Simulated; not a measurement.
# YbN (WC type): the equilibrium volume, part 2 of 2

At what volume is YbN (WC type) free of pressure? The start comes from a prototype table, not from a measured structure.

DFT PBE+U (U_eff = 6 eV on Yb 4f), scalar-relativistic, plane waves, PAW.

### 4 Shape and atoms relaxed at this volume

Contents of input.yaml:

```yaml
crystal:
  lattice:
    - [3.211872999, 0.0, 0.0]
    - [-1.6059364995, 2.7815636109, 0.0]
    - [0.0, 0.0, 3.1346289176]
  atoms:
    - { symbol: Yb, position: [0.0, 0.0, 0.0], spin: 1.05 }
    - { symbol: "N", position: [0.6666666667, 0.3333333333, 0.5] }
basis:
  ecutwfc: 420
  ecutrho_ratio: 4
kpoints:
  mp_grid: { grid: [10, 10, 10] }
hamiltonian:
  xc: pbe
  hubbard: { sites: [{ species: Yb, l: f, u_eff: 6.0 }] }
scf:
  occupations: { method: gaussian, width: 0.05 }
  lower_state_search: "off"
output:
  forces: true
  stress: true
  eigenvalues: true
  populations: true
magnetization:
  spin_polarized: true
relax:
  f_tol: 0.04
  max_steps: 40
  cell: { stress_tol: 0.4, fix: [volume] }
checkpoint:
  read: start.run
  write: ck
  compress: false
  write_wavefunctions: false
  write_every: 100000
```

It reads its starting density from start.run, saved by an earlier run on this cell.

The run is started by

```
$ dft run input.yaml --threads 2 --pin off --max-ram 2662MiB --backend cpu --events-out ev --progress --plain --runs-dir out
```

Standard output:

```text
Warning: checkpoint.read: spin seed differs: saved ab871dd94175…, current 7ab7203ba959…; the loaded state replaces the seed-built initial guess (but the starting_ns of a DFT+U solve that opens without the state's occupation matrices), so the run may converge into the producing seed's basin, or, where the symmetry group that follows from this deck's starting moments and starting_ns does not hold the saved magnetisation, lose that magnetisation at its first build. Where atoms have moved since the state was saved, this difference can also decide whether moments are moved with them. A self-consistent run of this deck without the state starts from its starting moments and, under a DFT+U term, its starting_ns
checkpoint.read: the saved state is not known to keep all of this run's symmetry; the run is made under 4 of its 12 symmetry operations, on 186 k-points of its mesh in the place of 84
Warning: RAYON_NUM_THREADS=2 ignored (pool sized by the plan → 2); use --threads N
Yb: projections on atomic orbitals take those of the free atom [Kr 4d10] 4f14 5s2 5p6 5d0 6s2, of charge +0.00 (hamiltonian.pseudopotentials.projection_atoms); the dataset's partial waves leave at most 1.5e-4 of an orbital's norm unspanned inside its sphere
N: projections on atomic orbitals take those of the free atom [He] 2s2 2p3, of charge +0.00 (hamiltonian.pseudopotentials.projection_atoms); the dataset's partial waves leave at most 9.3e-9 of an orbital's norm unspanned inside its sphere
[... 9 set-up lines as earlier in the session ...]
Crystal: 2 atoms, lattice volume = 28.005 Å³
Basis set: ecut = 420 eV, 551 PW (Γ), exchange–correlation on 48×48×48 points (8 copies of the dense FFT grid, shifted against one another)
Bands: 20, of which v1, the nominal top of the filled ones, is band 15 counted from 1 (14 counted from 0)
[... 1 set-up line as earlier in the session ...]
k-points: 186 of 1000 (time reversal used)
[... 6 set-up lines as earlier in the session ...]
Stability of the state it starts from, as read at its close in the collinear treatment: not read negative (Ritz values of 1 − χ₀K, real part plus size of imaginary part, from 0.55 to 1.5, by its mixing steps under the symmetry group of the SCF that read it); nothing settles its magnetic order
Starting moments: Σ|m| = 1.05 μB on 1 of 2 sites; this step starts from the density that it was given
[... 2 set-up lines as earlier in the session ...]
iter 1 solved again at ethr=7.37e-8 eV; its pass at ethr=3.10e-3 eV (dr2=2.14e-5 eV) is discarded
SCF iter   1: F=—  HF=-14179.494983 eV  |F-HF|=—  |Δ(HF+E_count)|=         —  Δρ=5.18e-6 (↑3.54e-6 ↓5.18e-6)  dr2=5.68e-9  dr2_m=3.47e-9  M=1.000 μB ∫|m|=1.019 μB  β_m=0.30  ethr=7.37e-8  ⟨swp⟩=5.1  Hψ=70015  notcnv=0
preconditioner: auto → none  [insulator: Δε(μ)=0.086 eV  Ē_g=15.507 eV  σ=0.050 eV  W_gap=0.73  n_scr=8 (ndim 8)  ℏωp=36.5 eV  f_vac=0.000  D(μ)=0.06/eV (n_scr^D=0)  ε∞_Penn≈6.5]
SCF iter   2: F=-14179.494983 eV  HF=-14179.494983 eV  |F-HF|=1.36e-10  |Δ(HF+E_count)|=   1.95e-8  Δρ=2.97e-6 (↑2.97e-6 ↓2.66e-6)  dr2=1.04e-9  dr2_m=1.77e-9  M=1.000 μB ∫|m|=1.019 μB  ethr=1.96e-11  ⟨swp⟩=8.4  Hψ=40900  notcnv=0
SCF 1 converged in 2 iterations: F = -14179.494983 eV  dr2 = 1.04e-9
relax step   1: F+E_penalty+E_count = -14179.49498275 eV  Δ(F+E_penalty+E_count) = +0.000e0 eV  max|allowed force component| = 8.726e-2 eV/Å  Δτ_max = 0.0000 Å  P = -1.047 GPa  Ω = 28.005 Å³  fix = [volume]  reactions: volume -1.047 GPa  (2 SCF iters, dr2 threshold 1.00e-7 eV, accepted)
Basis set: ecut = 420 eV, 565 PW (Γ), exchange–correlation on 48×48×48 points (8 copies of the dense FFT grid, shifted against one another)
Initial density: handed on by an earlier stage of this run
Initial wavefunctions: those handed on with the density
iter 1 solved again at ethr=2.48e-5 eV; its pass at ethr=3.10e-3 eV (dr2=7.19e-3 eV) is discarded
SCF iter   1: F=—  HF=-14179.634315 eV  |F-HF|=—  |Δ(HF+E_count)|=         —  Δρ=5.49e-3 (↑2.94e-3 ↓5.49e-3)  dr2=7.32e-3  dr2_m=1.22e-3  M=0.988 μB ∫|m|=1.007 μB  β_m=0.30  ethr=2.48e-5  ⟨swp⟩=3.0  Hψ=69501  notcnv=0
preconditioner: auto → none  [insulator: Δε(μ)=0.115 eV  Ē_g=15.545 eV  σ=0.050 eV  W_gap=0.81  n_scr=8 (ndim 8)  ℏωp=36.5 eV  f_vac=0.002  D(μ)=0.60/eV (n_scr^D=0)  ε∞_Penn≈6.5]
SCF iter   2: F=—  HF=-14179.633695 eV  |F-HF|=—  |Δ(HF+E_count)|=   6.19e-4  Δρ=3.68e-3 (↑1.69e-3 ↓3.68e-3)  dr2=1.90e-3  dr2_m=7.28e-4  M=0.986 μB ∫|m|=1.005 μB  β_m=0.38  ethr=2.48e-5  ⟨swp⟩=3.5  Hψ=15552  notcnv=0
SCF iter   3: F=—  HF=-14179.634086 eV  |F-HF|=—  |Δ(HF+E_count)|=   3.91e-4  Δρ=2.14e-3 (↑1.13e-3 ↓2.14e-3)  dr2=6.90e-4  dr2_m=2.68e-4  M=0.987 μB ∫|m|=1.006 μB  β_m=0.45  ethr=6.56e-6  ⟨swp⟩=2.9  Hψ=16969  notcnv=0
SCF iter   4: F=—  HF=-14179.634461 eV  |F-HF|=—  |Δ(HF+E_count)|=   3.75e-4  Δρ=1.39e-3 (↑4.04e-4 ↓1.39e-3)  dr2=4.90e-4  dr2_m=1.21e-4  M=0.986 μB ∫|m|=1.004 μB  β_m=0.39  ethr=2.38e-6  ⟨swp⟩=3.6  Hψ=18023  notcnv=0
SCF iter   5: F=—  HF=-14179.634427 eV  |F-HF|=—  |Δ(HF+E_count)|=   3.41e-5  Δρ=3.23e-4 (↑2.28e-4 ↓3.23e-4)  dr2=1.98e-5  dr2_m=1.25e-5  M=0.986 μB ∫|m|=1.004 μB  β_m=0.63  ethr=1.69e-6  ⟨swp⟩=3.1  Hψ=17639  notcnv=0
SCF iter   6: F=—  HF=-14179.634442 eV  |F-HF|=—  |Δ(HF+E_count)|=   1.51e-5  Δρ=2.26e-4 (↑5.54e-5 ↓2.26e-4)  dr2=1.61e-5  dr2_m=2.68e-6  M=0.986 μB ∫|m|=1.004 μB  β_m=0.69  ethr=6.82e-8  ⟨swp⟩=2.6  Hψ=14391  notcnv=0
SCF iter   7: F=—  HF=-14179.634442 eV  |F-HF|=—  |Δ(HF+E_count)|=   9.06e-7  Δρ=7.44e-5 (↑1.82e-5 ↓7.44e-5)  dr2=1.63e-6  dr2_m=3.49e-7  M=0.986 μB ∫|m|=1.004 μB  β_m=0.76  ethr=5.56e-8  ⟨swp⟩=3.0  Hψ=15889  notcnv=0
iter 8 did not close the SCF: its close was put off for a magnetic moment that had not settled (scf_convergence_deferred on its scf_iter line)
SCF iter   8: F=-14179.634441 eV  HF=-14179.634441 eV  |F-HF|=1.29e-7  |Δ(HF+E_count)|=   7.78e-8  Δρ=2.14e-5 (↑8.22e-6 ↓2.14e-5)  dr2=1.33e-7  dr2_m=3.10e-8  M=0.986 μB ∫|m|=1.004 μB  β_m=0.84  ethr=6.90e-10  ⟨swp⟩=8.2  Hψ=56421  notcnv=0
SCF iter   9: F=-14179.634441 eV  HF=-14179.634441 eV  |F-HF|=5.20e-10  |Δ(HF+E_count)|=   8.73e-9  Δρ=2.39e-6 (↑1.56e-6 ↓2.39e-6)  dr2=1.23e-9  dr2_m=7.52e-10  M=0.986 μB ∫|m|=1.004 μB  ethr=4.59e-10  ⟨swp⟩=4.2  Hψ=42399  notcnv=0
SCF 2 converged in 9 iterations: F = -14179.634441 eV  dr2 = 1.23e-9
relax step   2: F+E_penalty+E_count = -14179.63444148 eV  Δ(F+E_penalty+E_count) = -1.395e-1 eV  max|allowed force component| = 3.067e-2 eV/Å  Δτ_max = 0.0051 Å  P = +0.501 GPa  Ω = 28.005 Å³  energy of the carried Pulay correction = +2.943e-15 eV  fix = [volume]  reactions: volume +0.501 GPa  (9 SCF iters, dr2 threshold 2.00e-7 eV, accepted)
iter 1 solved again at ethr=1.94e-7 eV; its pass at ethr=3.10e-3 eV (dr2=5.62e-5 eV) is discarded
SCF iter   1: F=—  HF=-14179.634866 eV  |F-HF|=—  |Δ(HF+E_count)|=         —  Δρ=2.92e-4 (↑1.55e-4 ↓2.92e-4)  dr2=1.34e-5  dr2_m=4.05e-6  M=0.986 μB ∫|m|=1.004 μB  β_m=0.30  ethr=1.94e-7  ⟨swp⟩=4.1  Hψ=55701  notcnv=0
preconditioner: auto → none  [insulator: Δε(μ)=0.096 eV  Ē_g=15.508 eV  σ=0.050 eV  W_gap=0.77  n_scr=8 (ndim 8)  ℏωp=36.5 eV  f_vac=0.000  D(μ)=0.61/eV (n_scr^D=0)  ε∞_Penn≈6.5]
SCF iter   2: F=—  HF=-14179.634866 eV  |F-HF|=—  |Δ(HF+E_count)|=   1.59e-7  Δρ=1.95e-4 (↑9.76e-5 ↓1.95e-4)  dr2=4.27e-6  dr2_m=2.19e-6  M=0.986 μB ∫|m|=1.004 μB  β_m=0.50  ethr=4.61e-8  ⟨swp⟩=2.6  Hψ=13072  notcnv=0
SCF iter   3: F=—  HF=-14179.634868 eV  |F-HF|=—  |Δ(HF+E_count)|=   2.59e-6  Δρ=6.26e-5 (↑5.37e-5 ↓6.26e-5)  dr2=2.26e-6  dr2_m=2.71e-7  M=0.986 μB ∫|m|=1.004 μB  β_m=0.46  ethr=1.47e-8  ⟨swp⟩=3.2  Hψ=17845  notcnv=0
SCF iter   4: F=—  HF=-14179.634869 eV  |F-HF|=—  |Δ(HF+E_count)|=   1.90e-7  Δρ=5.23e-5 (↑1.59e-5 ↓5.23e-5)  dr2=8.98e-7  dr2_m=1.82e-7  M=0.986 μB ∫|m|=1.004 μB  β_m=0.40  ethr=7.79e-9  ⟨swp⟩=2.2  Hψ=11611  notcnv=0
iter 5 did not close the SCF: its close was put off for a magnetic moment that had not settled (scf_convergence_deferred on its scf_iter line)
SCF iter   5: F=-14179.634869 eV  HF=-14179.634869 eV  |F-HF|=1.52e-8  |Δ(HF+E_count)|=   7.63e-8  Δρ=1.67e-5 (↑1.09e-5 ↓1.67e-5)  dr2=4.75e-8  dr2_m=3.55e-8  M=0.986 μB ∫|m|=1.004 μB  β_m=0.52  ethr=6.90e-10  ⟨swp⟩=7.3  Hψ=51069  notcnv=0
iter 6 did not close the SCF: its close was put off for a magnetic moment that had not settled (scf_convergence_deferred on its scf_iter line)
SCF iter   6: F=-14179.634869 eV  HF=-14179.634869 eV  |F-HF|=2.93e-8  |Δ(HF+E_count)|=   4.71e-8  Δρ=1.32e-5 (↑2.95e-6 ↓1.32e-5)  dr2=3.73e-8  dr2_m=1.26e-8  M=0.986 μB ∫|m|=1.004 μB  β_m=0.66  ethr=1.64e-10  ⟨swp⟩=4.1  Hψ=35921  notcnv=0
SCF iter   7: F=-14179.634869 eV  HF=-14179.634869 eV  |F-HF|=2.05e-9  |Δ(HF+E_count)|=   3.92e-9  Δρ=3.64e-6 (↑1.29e-6 ↓3.64e-6)  dr2=3.08e-9  dr2_m=1.19e-9  M=0.986 μB ∫|m|=1.004 μB  ethr=1.29e-10  ⟨swp⟩=4.3  Hψ=41682  notcnv=0
SCF 3 converged in 7 iterations: F = -14179.634869 eV  dr2 = 3.08e-9
relax step   3: F+E_penalty+E_count = -14179.63486865 eV  Δ(F+E_penalty+E_count) = -4.272e-4 eV  max|allowed force component| = 2.705e-2 eV/Å  Δτ_max = 0.0006 Å  P = +0.418 GPa  Ω = 28.005 Å³  energy of the carried Pulay correction = +2.020e-15 eV  fix = [volume]  reactions: volume +0.418 GPa  (7 SCF iters, dr2 threshold 2.00e-7 eV, accepted)
[... 10 lines left out ...]
relax step   4: F+E_penalty+E_count = -14179.63491137 eV  Δ(F+E_penalty+E_count) = -4.272e-5 eV  max|allowed force component| = 2.191e-2 eV/Å  Δτ_max = 0.0007 Å  P = +0.415 GPa  Ω = 28.005 Å³  energy of the carried Pulay correction = +2.000e-15 eV  fix = [volume]  reactions: volume +0.415 GPa  (7 SCF iters, accepted)
[... 10 lines left out ...]
relax step   5: F+E_penalty+E_count = -14179.63496991 eV  Δ(F+E_penalty+E_count) = -5.854e-5 eV  max|allowed force component| = 5.657e-3 eV/Å  Δτ_max = 0.0021 Å  P = +0.417 GPa  Ω = 28.005 Å³  energy of the carried Pulay correction = +2.000e-15 eV  fix = [volume]  reactions: volume +0.417 GPa  (8 SCF iters, accepted)
[... 9 lines left out ...]
relax step   6: F+E_penalty+E_count = -14179.63497613 eV  Δ(F+E_penalty+E_count) = -6.223e-6 eV  max|allowed force component| = 1.573e-5 eV/Å  Δτ_max = 0.0007 Å  P = +0.422 GPa  Ω = 28.005 Å³  energy of the carried Pulay correction = +2.039e-15 eV  fix = [volume]  reactions: volume +0.422 GPa  (7 SCF iters, accepted)
Basis set: ecut = 420 eV, 565 PW (Γ), exchange–correlation on 48×48×40 points (8 copies of the dense FFT grid, shifted against one another)
Initial wavefunctions: pseudopotential atomic-orbital guess (no wavefunctions were taken with the density)
iter 1 solved again at ethr=3.56e-8 eV; its pass at ethr=3.10e-3 eV (dr2=1.03e-5 eV) is discarded
SCF iter   1: F=—  HF=-14179.636070 eV  |F-HF|=—  |Δ(HF+E_count)|=         —  Δρ=1.15e-4 (↑1.15e-4 ↓1.11e-4)  dr2=1.38e-6  dr2_m=1.33e-8  M=0.986 μB ∫|m|=1.004 μB  β_m=0.30  ethr=3.56e-8  ⟨swp⟩=5.5  Hψ=73849  notcnv=0
SCF iter   2: F=—  HF=-14179.636074 eV  |F-HF|=—  |Δ(HF+E_count)|=   4.37e-6  Δρ=8.00e-5 (↑8.00e-5 ↓7.76e-5)  dr2=6.22e-7  dr2_m=6.69e-9  M=0.986 μB ∫|m|=1.004 μB  β_m=0.52  ethr=4.76e-9  ⟨swp⟩=2.5  Hψ=11548  notcnv=0
SCF iter   3: F=—  HF=-14179.636079 eV  |F-HF|=—  |Δ(HF+E_count)|=   4.54e-6  Δρ=2.33e-5 (↑2.33e-5 ↓2.30e-5)  dr2=2.37e-7  dr2_m=5.29e-10  M=0.986 μB ∫|m|=1.004 μB  β_m=0.46  ethr=2.15e-9  ⟨swp⟩=2.0  Hψ=11425  notcnv=0
SCF iter   4: F=—  HF=-14179.636079 eV  |F-HF|=—  |Δ(HF+E_count)|=   2.73e-7  Δρ=1.01e-5 (↑4.48e-6 ↓1.01e-5)  dr2=4.37e-8  dr2_m=3.08e-9  M=0.986 μB ∫|m|=1.004 μB  β_m=0.34  ethr=8.19e-10  ⟨swp⟩=2.0  Hψ=11650  notcnv=0
SCF iter   5: F=—  HF=-14179.636079 eV  |F-HF|=—  |Δ(HF+E_count)|=   3.61e-9  Δρ=3.36e-6 (↑2.28e-6 ↓3.36e-6)  dr2=2.50e-9  dr2_m=2.84e-10  M=0.986 μB ∫|m|=1.004 μB  β_m=0.67  ethr=1.51e-10  ⟨swp⟩=2.2  Hψ=12236  notcnv=0
SCF iter   6: F=-14179.636079 eV  HF=-14179.636079 eV  |F-HF|=1.07e-10  |Δ(HF+E_count)|=   4.23e-9  Δρ=7.67e-7 (↑2.48e-7 ↓7.67e-7)  dr2=1.30e-10  dr2_m=4.68e-11  M=0.986 μB ∫|m|=1.004 μB  ethr=4.41e-12  ⟨swp⟩=6.4  Hψ=34982  notcnv=0
SCF 7 converged in 6 iterations: F = -14179.636079 eV  dr2 = 1.30e-10
relax step   7: F+E_penalty+E_count = -14179.63607923 eV  Δ(F+E_penalty+E_count) = -1.103e-3 eV  max|allowed force component| = 3.496e-5 eV/Å  Δτ_max = 0.0000 Å  P = +0.467 GPa  Ω = 28.005 Å³  fix = [volume]  reactions: volume +0.467 GPa  stress off target by 1.75e-1 GPa on what of the cell is left free  SCF on the basis re-selected at this cell (its energy is not comparable with the rows above)  (6 SCF iters)
basis re-selected at this cell: Δ(F+E_penalty+E_count) = -1.103e-3 eV, ΔP = +0.045 GPa vs the last step (what re-selecting the basis moved, of the pressure what is left beyond the Pulay correction that the steps carried, after the strain that the cell walked since its last selection, with what the two solves' SCF thresholds leave and, on support functions, any second-order correction that the steps lacked; it is no measure of the basis error at this ecutwfc). The dense FFT grid was sized anew with the basis: this SCF ran on 24×24×20 points, the steps before it on 24×24×24, so part of this shift can come from that change (see relax.cell in the input reference). This SCF's stress stands 1.75e-1 GPa from its target on what of the cell is left free (relax.cell.stress_tol is 4.00e-1 GPa) and its largest allowed force component is 3.50e-5 eV/Å (relax.f_tol is 4.00e-2 eV/Å): within both
SCF converged after 6 iterations
Magnetization: 0.9862 μB (14.9931 up, 14.0069 down)
Absolute magnetization: 1.0024 μB (∫|ρ↑−ρ↓|, with the PAW one-centre terms)
Spin contamination: 0.0014 ħ² per cell (⟨S²⟩ above its minimum at these occupations)
Per-site moments (μB) at R_I (Å): [(0.938742242123548, 0.9927787922648703), (0.03408072692191925, 0.9927787922648703)]
Free energy (F): -14179.636079 eV
Harris-Foulkes:  -14179.636079 eV  (|F-HF|=1.07e-10)
Internal energy: -14179.635315 eV  (E = F + TS)
E sigma→0 (E₀):  -14179.635697 eV
Entropy (-TS):   -0.000764 eV (-0.382 meV/atom)
Fermi energy:    16.117950 eV
--- Per-component energies (eV) ---
  E_band       = 92.129442
  E_kinetic    = 505.136241
  E_local      = -5373.639213  (includes V_loc(G=0)·N_el)
  E_nonlocal   = 542.848739
  E_hartree    = 2302.885968
  E_xc         = -234.058074
  E_vxc        = -293.734056  (∫ρ·V_xc dr)
  E_hubbard    = 0.310409  (on-site DFT+U / exact-exchange correction)
  E_vhub       = -38.530962  (the Hubbard potential's part of the band-sum identity)
  E_paw        = -7451.540555  (= ΣΔE_a)
  E_vpaw       = 144.277705  (= ΣTr[D̂ρ^β])
  E_aug_tail   = 0.000098  (compensation charges beyond the density's cutoff)
  E_ewald      = -4471.578927
  E_smearing   = -0.000764  (= −TS)
  E_closure    = -0.000000  (closes the sum)
  Σ components = -14179.636079   (vs F -14179.636079, Δ=0.00e0)
--- Forces (eV/Å), atoms counted from 1 ---
  atom   1  Yb     0.00000000     0.00003052     0.00000000
  atom   2  N      0.00000000    -0.00003940     0.00000000
  max |Σ_I F_I| component: 8.88e-6 eV/Å
--- Stress (GPa, compression-positive) ---
        0.539720       0.000000       0.000000
        0.000000       0.569665       0.000000
        0.000000       0.000000       0.291897
  P = ⅓ Tr σ = 0.4671 GPa (4.671 kbar)
--- Band table (eV; the first three rows and the last of 372) ---
  k-point 0 ↑: bands = ["-37.0315", "-8.5765", "-8.5669", "-8.3214", "2.2914", "8.4785", "9.5062", "9.5665", "9.6123", "9.6444", "9.7142", "9.7507", "14.4942", "14.5363", "16.3409", "16.4238", "19.0446", "22.6396", "22.7383", "24.1206"]
  k-point 1 ↑: bands = ["-37.0243", "-8.5648", "-8.5550", "-8.4545", "2.4658", "8.4683", "9.5087", "9.5765", "9.5963", "9.6539", "9.6960", "9.7526", "14.5756", "14.6127", "15.0862", "17.5859", "19.4404", "21.9441", "22.0525", "24.3499"]
  k-point 2 ↑: bands = ["-37.0054", "-8.7868", "-8.5343", "-8.5238", "2.9264", "8.4420", "9.5071", "9.5610", "9.6026", "9.6502", "9.6891", "9.7589", "13.6908", "14.7897", "14.8080", "18.9856", "20.3493", "20.9184", "20.9996", "24.0615"]
  k-point 185 ↓: bands = ["-36.4974", "-9.0435", "-8.7825", "-8.4388", "3.7487", "9.9970", "10.0235", "10.0456", "10.3776", "10.3995", "10.4425", "12.4272", "12.9847", "15.0403", "16.1881", "18.6988", "22.3095", "24.4818", "25.2263", "25.6015"]
Occupation matrices written to <dir>
--- Relaxed structure (6 steps of the walk, 6 accepted, 1 SCFs on fresh bases) ---
  F+E_penalty+E_count = -14179.63607923 eV   max|allowed force component| = 3.496e-5 eV/Å   (the final SCF, on the basis selected at the relaxed cell)
  cell:  # Å, volume = 28.0049 Å³
    - [3.277532260895433, 2.484596670487033e-17, 8.580796421966717e-33]
    - [-1.6387661304477166, 2.856974718048407, 4.917962420479824e-33]
    - [8.374432179769412e-33, 1.0377182605550691e-32, 2.9907500864333905]
  atoms:
    - { symbol: Yb, position: [-0.0016496352586380647, -0.0032992705172760544, 0.0] }
    - { symbol: N, position: [0.6683163019253047, 0.33663260385060945, 0.5000000000000001] }
--- Löwdin populations: 2 sites ---
  site symbol       q [e]    m [muB]
     0     Yb     23.3838     0.9254
     1      N      5.5530     0.0542
  spilling = 0.002180 (of n_electrons = 29.000000)
```

Run time: 91 s. Hardware: 2 threads of Arm Neoverse V2, shared host; peak memory 0.56 GiB.

Step by step:

```tsv
step	energy from step 1 (meV/atom)	largest force component (eV/Å)	pressure (GPa)	volume (Å³/atom)
1	0.0	0.087	-1.05	14.002
2	-69.7	0.031	0.50	14.002
3	-69.9	0.027	0.42	14.002
4	-70.0	0.022	0.41	14.002
5	-70.0	0.006	0.42	14.002
6	-70.0	0.000	0.42	14.002
7	-70.5	0.000	0.47	14.002
```

Step 1 is the start. Step 7 repeats the geometry before it on a plane-wave basis chosen anew for the final cell, which shifts the energy by -0.6 meV/atom. The run keeps the 4 symmetry operations that it found, so it can't reach a distortion that breaks them.

In short: volume 14.002 Å³/atom, pressure 0.47 GPa, metallic, spin moments in the atoms' spheres Yb 0.94 μB.

### 5 Stepping to 14.058 Å³/atom, shape and atoms relaxed

Contents of input.yaml:

```yaml
crystal:
  lattice:
    - [3.2818964901, 0.0, 0.0]
    - [-1.640948245, 2.8607789499, 0.0]
    - [0.0, 0.0, 2.9947324481]
  atoms:
    - { symbol: Yb, position: [-0.0016496353, -0.0032992705, 0.0], spin: 1.03 }
    - { symbol: "N", position: [0.6683163019, 0.3366326039, 0.5] }
basis:
  ecutwfc: 420
  ecutrho_ratio: 4
kpoints:
  mp_grid: { grid: [10, 10, 10] }
hamiltonian:
  xc: pbe
  hubbard:
    sites:
      - { species: Yb, l: f, u_eff: 6.0, starting_ns: start.occupation_matrices }
    ns_hold: { iters: 6 }
scf:
  occupations: { method: gaussian, width: 0.05 }
  lower_state_search: "off"
output:
  forces: true
  stress: true
  eigenvalues: true
  populations: true
magnetization:
  spin_polarized: true
relax:
  f_tol: 0.01
  max_steps: 40
  cell: { stress_tol: 0.1, fix: [volume] }
```

The open shells start from the occupation matrices of the run at the neighbouring geometry (file start.occupation_matrices).

The run is started by

```
$ dft run input.yaml --threads 2 --pin off --max-ram 2662MiB --backend cpu --events-out ev --progress --plain --runs-dir out
```

Standard output, shortened:

```text
Warning: RAYON_NUM_THREADS=2 ignored (pool sized by the plan → 2); use --threads N
Yb: projections on atomic orbitals take those of the free atom [Kr 4d10] 4f14 5s2 5p6 5d0 6s2, of charge +0.00 (hamiltonian.pseudopotentials.projection_atoms); the dataset's partial waves leave at most 1.5e-4 of an orbital's norm unspanned inside its sphere
[...]
  cell:  # Å, volume = 28.1169 Å³
    - [3.282711621605446, -2.8687319699520963e-11, 0.0]
    - [-1.6413558107777149, 2.8617141160213975, 0.0]
    - [0.0, 0.0, 2.9930104332868837]
  atoms:
    - { symbol: Yb, position: [-0.0016557926053603915, -0.0033115851107207834, 0.0] }
    - { symbol: N, position: [0.6683224592053603, 0.33664491851072076, 0.5] }
--- Löwdin populations: 2 sites ---
  site symbol       q [e]    m [muB]
     0     Yb     23.3823     0.9242
     1      N      5.5542     0.0552
  spilling = 0.002190 (of n_electrons = 29.000000)
```

Run time: 71 s. Hardware: 2 threads of Arm Neoverse V2, shared host; peak memory 0.55 GiB.

Relaxation path:

```tsv
step	energy from step 1 (meV/atom)	largest force component (eV/Å)	pressure (GPa)	volume (Å³/atom)
1	0.0	0.001	-0.13	14.058
2	0.2	0.002	-0.02	14.058
3	0.0	0.000	-0.11	14.058
4	0.0	0.000	-0.11	14.058
```

Step 1 is the start. Step 2 was tried and not accepted. Step 4 repeats the geometry before it on a plane-wave basis chosen anew for the final cell, which leaves the energy as it was. The run keeps the 4 symmetry operations that it found, so it can't reach a distortion that breaks them.

This gives: volume 14.058 Å³/atom, pressure -0.11 GPa, metallic, spin moments in the atoms' spheres Yb 0.94 μB.

### 6 The way to zero pressure

```tsv
step	level	mesh	relaxed	volume (Å³/atom)	pressure (GPa)
2	PBE+U	5×5×5	nothing	14.002	-0.95
3	PBE+U	10×10×10	nothing	14.002	-1.05
4	PBE+U	10×10×10	shape, atoms	14.002	0.47
5	PBE+U	10×10×10	shape, atoms	14.058	-0.11
```

The cell before and after:

| cell as typed | before | after | change |
| --- | --- | --- | --- |
| a (Å) | 3.212 | 3.283 | +2.2 % |
| b (Å) | 3.212 | 3.299 | +2.7 % |
| c (Å) | 3.135 | 2.993 | -4.5 % |
| γ (°) | 120.00 | 119.84 | -0.16° |
| volume (Å³/atom) | 14.002 | 14.058 | +0.4 % |
| shortest distance (Å) | 2.428 | 2.410 | -0.7 % |
| space group | P-6m2 | Amm2 | changed |

### 7 What came out

What follows sums up all 2 parts. Changes of volume or cell count from the first structure of part 1.

| quantity | value |
| --- | --- |
| volume | 14.058 Å³/atom |
| pressure | -0.11 GPa |
| conventional cell | a = 2.993 Å, b = 3.283 Å, c = 5.723 Å, α = 90.00°, β = 90.00°, γ = 90.00° |
| gap on the mesh | none (metal) |
| spin moments in spheres | Yb 0.94 μB |

In words: From the first run shown, the volume went from 14.00 to 14.06 Å³/atom (+0.4 %) in 4 runs, where the pressure is zero within 0.11 GPa. Relaxing shape and atoms at fixed volume gained 71 meV/atom in step 4; a change of the open shell's state on the way can be part of it. The space group found at 0.01 Å changed from P-6m2 to Amm2. Open d and f shells can converge to several self-consistent states; these numbers belong to the ones reached here. Spin–orbit coupling is left out, though the cell holds Yb; it splits the 4f levels.
